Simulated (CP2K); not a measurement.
# CH4F2OSi (SMILES O[SiH2]C(F)F) at AM1

Aim: the vertical ionisation energy of CH4F2OSi at AM1, from 2 runs. 

The calculation is run with CP2K 2026.2.

2 further runs of the same task are left out: 1 that didn't finish, 1 set aside as unsound or not needed.

### 1 The molecule

CH4F2OSi: 9 atoms, total charge 0, spin state singlet. As SMILES, `O[SiH2]C(F)F`. The coordinates come from a GFN2-xTB relaxation. This is one conformer, not always the lowest.

Bond lengths: O1–Si2 1.616 Å, Si2–C3 1.943 Å, C3–F4 1.371 Å, C3–F5 1.361 Å, O1–H6 0.955 Å, Si2–H7 1.452 Å, Si2–H8 1.458 Å, C3–H9 1.100 Å. Some angles: O1–Si2–C3 107.8°, Si2–C3–F4 109.5°, Si2–C3–F5 112.3°, F4–C3–F5 105.8°, O1–Si2–H7 104.0°, O1–Si2–H8 113.2°, C3–Si2–H7 108.5°, C3–Si2–H8 105.9°, Si2–O1–H6 123.9°, Si2–C3–H9 115.8°.

### 2 The energy at AM1

File calc.inp:

```
&GLOBAL
   PROJECT calc
   RUN_TYPE ENERGY
   PRINT_LEVEL MEDIUM
&END GLOBAL
&FORCE_EVAL
   METHOD QS
   &DFT
      &QS
         METHOD AM1
         EPS_DEFAULT 1.0E-10
         &SE
            &COULOMB
               CUTOFF [angstrom] 50
               RC_RANGE [angstrom] 0
            &END COULOMB
            &EXCHANGE
               CUTOFF [angstrom] 50
               RC_RANGE [angstrom] 0
            &END EXCHANGE
         &END SE
      &END QS
      &POISSON
         PERIODIC NONE
         POISSON_SOLVER ANALYTIC
      &END POISSON
      &SCF
         SCF_GUESS ATOMIC
         EPS_SCF 1.0E-07
         MAX_SCF 80
         ADDED_MOS 2
         &DIAGONALIZATION
            ALGORITHM STANDARD
         &END DIAGONALIZATION
         &MIXING
            METHOD DIRECT_P_MIXING
            ALPHA 0.4
         &END MIXING
      &END SCF
      &PRINT
         &MOMENTS
            PERIODIC F
            REFERENCE COM
            MAX_MOMENT 1
         &END MOMENTS
         &MO ON
            ENERGIES T
            OCCUPATION_NUMBERS T
            NDIGITS 6
            &EACH
               QS_SCF 0
            &END EACH
            ADD_LAST NUMERIC
         &END MO
         &HIRSHFELD OFF
         &END HIRSHFELD
      &END PRINT
   &END DFT
   &SUBSYS
      &CELL
         ABC 15.8 15.2 15
         PERIODIC NONE
      &END CELL
      &COORD
         O      6.008470     8.105065     8.137060
         Si     7.116540     7.225265     7.356630
         C      8.750590     8.272645     7.267790
         F      9.132600     8.631915     8.534880
         F      9.791530     7.562025     6.753850
         H      6.156690     8.518245     8.985760
         H      6.579710     7.095105     6.014240
         H      7.467460     5.993975     8.053820
         H      8.689080     9.206025     6.689620
      &END COORD
   &END SUBSYS
&END FORCE_EVAL
```

Command:

```sh
$ OMP_NUM_THREADS=1 cp2k.psmp calc.inp > calc.out
```

The log of the run:

```text
CP2K| version string:                                       CP2K version 2026.2
[...]
 GLOBAL| Method name                                                        CP2K
[...]
 GLOBAL| Run type                                                         ENERGY
[...]
                             - Atoms:                                          9
[...]
                             - Spherical basis functions:                     24
[...]
 Number of electrons:                                                         32
[...]
     1 P_Mix/Diag. 0.40E+00    0.0     0.73636819       -51.3231570413 -5.13E+01
[...]
    22 DIIS/Diag.  0.26E-07    0.0     0.00000003       -57.2855294281 -7.11E-15
  *** SCF run converged in    22 steps ***
  Core-core repulsion energy [eV]:                           2430.16247778408660
  Core Hamiltonian energy [eV]:                             -2586.25555336676371
  Two-electron integral energy [eV]:                        -2805.45091022214956
  Electronic energy [eV]:                                   -3988.98100847783871
  Total energy [eV]:                                        -1558.81853069375188
  Atomic reference energy [eV]:                              1551.45309980086540
  Heat of formation [kcal/mol]:                              -169.85088486520797
[...]
 SE_DIPOLE| Moment [Debye]          1.43574599       0.09450712      -0.10497935
 SE_DIPOLE| Derivative [a.u.]       0.00000000       0.00000000       0.00000000
 ENERGY| Total FORCE_EVAL ( QS ) energy [hartree]            -57.285529428087905
[...]
```

Run time: 0.44 s. Hardware: 1 thread of Arm Neoverse N1, shared host; peak memory 0.14 GiB.

### 3 The doublet cation, same level

File mol.inp:

```
&FORCE_EVAL
 METHOD QS
 &DFT
  CHARGE 1
  MULTIPLICITY 2
  SPIN_POLARIZED T
  &QS
   METHOD AM1
   EPS_DEFAULT 1.0E-10
   &SE
    &COULOMB
     CUTOFF [angstrom] 50
     RC_RANGE [angstrom] 0
    &END COULOMB
    &EXCHANGE
     CUTOFF [angstrom] 50
     RC_RANGE [angstrom] 0
    &END EXCHANGE
   &END SE
  &END QS
  &POISSON
   PERIODIC NONE
   POISSON_SOLVER ANALYTIC
  &END POISSON
  &SCF
   SCF_GUESS ATOMIC
   EPS_SCF 1.0E-07
   MAX_SCF 30
   &OT
    MINIMIZER DIIS
    PRECONDITIONER FULL_ALL
   &END OT
   &OUTER_SCF
    EPS_SCF 1.0E-07
    MAX_SCF 8
   &END OUTER_SCF
  &END SCF
  &PRINT
   &MOMENTS
    PERIODIC F
    REFERENCE COM
    MAX_MOMENT 1
   &END MOMENTS
   &MO_CUBES
    NLUMO 1
    NHOMO -1
    WRITE_CUBE F
   &END MO_CUBES
   &HIRSHFELD OFF
   &END HIRSHFELD
  &END PRINT
 &END DFT
 &SUBSYS
  &CELL
   ABC 15.8 15.2 15
   PERIODIC NONE
  &END CELL
  &COORD
   O      6.008470     8.105065     8.137060
   Si     7.116540     7.225265     7.356630
   C      8.750590     8.272645     7.267790
   F      9.132600     8.631915     8.534880
   F      9.791530     7.562025     6.753850
   H      6.156690     8.518245     8.985760
   H      6.579710     7.095105     6.014240
   H      7.467460     5.993975     8.053820
   H      8.689080     9.206025     6.689620
  &END COORD
 &END SUBSYS
&END FORCE_EVAL

&GLOBAL
 PROJECT_NAME mol
 RUN_TYPE ENERGY
 PRINT_LEVEL MEDIUM
&END GLOBAL
```

Command:

```sh
$ OMP_NUM_THREADS=1 cp2k.psmp -i mol.inp > mol.out 2>&1
```

The log of the run:

```text
CP2K| version string:                                       CP2K version 2026.2
[...]
 GLOBAL| Method name                                                        CP2K
[...]
 GLOBAL| Run type                                                         ENERGY
[...]
                             - Atoms:                                          9
[...]
                             - Spherical basis functions:                     24
[...]
 Number of electrons:                                                         16
[...]
     1 OT DIIS     0.15E+00    0.0     0.18533637       -51.1014314966 -5.11E+01
[...]
    16 OT DIIS     0.15E+00    0.0     0.00000009       -56.9093359439 -2.07E-11
  *** SCF run converged in    16 steps ***
  Core-core repulsion energy [eV]:                           2430.16247778408660
  Core Hamiltonian energy [eV]:                             -2534.76523128020426
  Two-electron integral energy [eV]:                        -2887.95806379001624
  Electronic energy [eV]:                                   -3978.74426317521238
  Total energy [eV]:                                        -1548.58178539112578
  Atomic reference energy [eV]:                              1551.45309980086540
  Heat of formation [kcal/mol]:                                66.21408853235174
[...]
 SE_DIPOLE| Moment [Debye]          0.48592697      -0.65872406       0.63808555
 SE_DIPOLE| Derivative [a.u.]       0.00000000       0.00000000       0.00000000
 *** WARNING in qs_scf_post_se.F:140 :: Printing of MO cube files not ***
 *** implemented for Semi-Empirical method.                           ***
 ENERGY| Total FORCE_EVAL ( QS ) energy [hartree]            -56.909335943898029
[...]
```

Run time: 1.4 s. Hardware: 1 thread of Arm Neoverse N1, shared host; peak memory 0.14 GiB.

### 4 Summary of results

At AM1:

| quantity | value |
| --- | --- |
| singlet CH4F2OSi: total energy | -57.28553 Eh |
| singlet CH4F2OSi: dipole moment | 1.44 D |
| singlet CH4F2OSi: HOMO energy | -10.61 eV |
| singlet CH4F2OSi: LUMO energy | 0.35 eV |
| singlet CH4F2OSi: HOMO–LUMO gap | 10.96 eV |
| singlet CH4F2OSi: heat of formation | -169.9 kcal/mol |
| doublet cation: total energy | -56.90934 Eh |
| doublet cation: heat of formation | 66.2 kcal/mol |
| vertical ionisation energy (to the doublet cation) | 10.237 eV |

**Reading.** Removing an electron at fixed nuclei costs 10.24 eV (988 kJ/mol).
